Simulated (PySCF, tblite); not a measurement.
**C₅H₂NSe radical: geometry, infrared bands and EPR parameters**

Wanted: the infrared bands and EPR parameters of C₅H₂NSe radical (`N#Cc1[c]cc[se]1`), by calculation.

The runs use tblite 0.8.0 and PySCF 2.14.0, with density-fitted response routines of our own; the level of theory stands in each step. All values are computed, except where a source is named. Atoms are numbered from 0 throughout.

## 1. Starting geometry

9 atoms, charge 0, multiplicity 2; geometry from: force field or distance geometry start.

Bonds of the start (Å): N0–C1 1.19, C1–C2 1.45, C2–C3 1.32, C3–C4 1.32, C4–C5 1.37, C5–Se6 2.06, Se6–C2 1.98, C4–H7 1.12, C5–H8 1.06.

## 2. Relaxing the molecule with GFN2-xTB

Job settings and geometry (Å):

```
{"job": {"kind": "relax", "xc": "GFN2-xTB", "basis": "xTB"}, "charge": 0, "multiplicity": 2}
N      3.660300    -0.470200    -0.214500
C      2.498800    -0.228000    -0.099400
C      1.086100     0.035600     0.054200
C      0.108400    -0.688500    -0.459000
C     -1.191100    -0.480000    -0.334300
C     -1.651700     0.608000     0.349400
Se     0.099400     1.492200     0.963300
H     -1.942000    -1.165100    -0.805200
H     -2.654700     0.902000     0.520300
```

Launch:

```
OMP_NUM_THREADS=1 python probes_run.py task.json out
```

One launch serves the whole session: the jobs run in the order shown.

**Question.** This job is followed by: GFN2-xTB harmonic vibrations, gas phase; UKS B3LYP, def2-TZVP-core on Se, pcH-1 on C H N, non-relativistic, mean-field spin-orbit, GIAO. Predict these results of the whole session: strongest single infrared mode (GFN2-xTB); zero-point energy (GFN2-xTB); g(iso) (B3LYP); ⟨S²⟩; largest a(iso); potential on the surface of density 0.002 e/bohr³, 1st and 99th percentile.

The runs gave:

| quantity | value |
| --- | --- |
| strongest single infrared mode (GFN2-xTB) | 2348 cm⁻¹, 240 km/mol |
| zero-point energy (GFN2-xTB) | 31.0 kcal/mol |
| g(iso) (B3LYP) | 2.00040 |
| ⟨S²⟩ | 0.761 (exact 0.75) |
| largest a(iso) | 13C on C3, 385.9 MHz |
| potential on the surface of density 0.002 e/bohr³, 1st and 99th percentile | -1.76 V and 1.68 V |

What this shows: The optimisation took 28 steps and gained 0.838 eV; among the close pairs (by a distance rule), C5–Se6 changed most, from 2.055 to 1.863 Å. No mode is imaginary among the 21: a minimum at this level. The strongest single mode, at 2348 cm⁻¹, moves mainly C1 and N0. Unscaled tight-binding wavenumbers are off by several per cent, some by more. Its intensities can rank the bands wrongly. C3 carries the largest spin population, 0.96 e. The isotropic g lies 1.9 ppt below the free-electron value. The hyperfine terms hold no scalar relativity, which the heavier nuclei need. The conformer search found further structures of the same energy, which may be mirror or relabelled copies of this one.

Wall times with 9 atoms in the input: PySCF, 2.1 min, on one thread of Arm Neoverse V1. The hosts were shared with other jobs, which can slow a run.
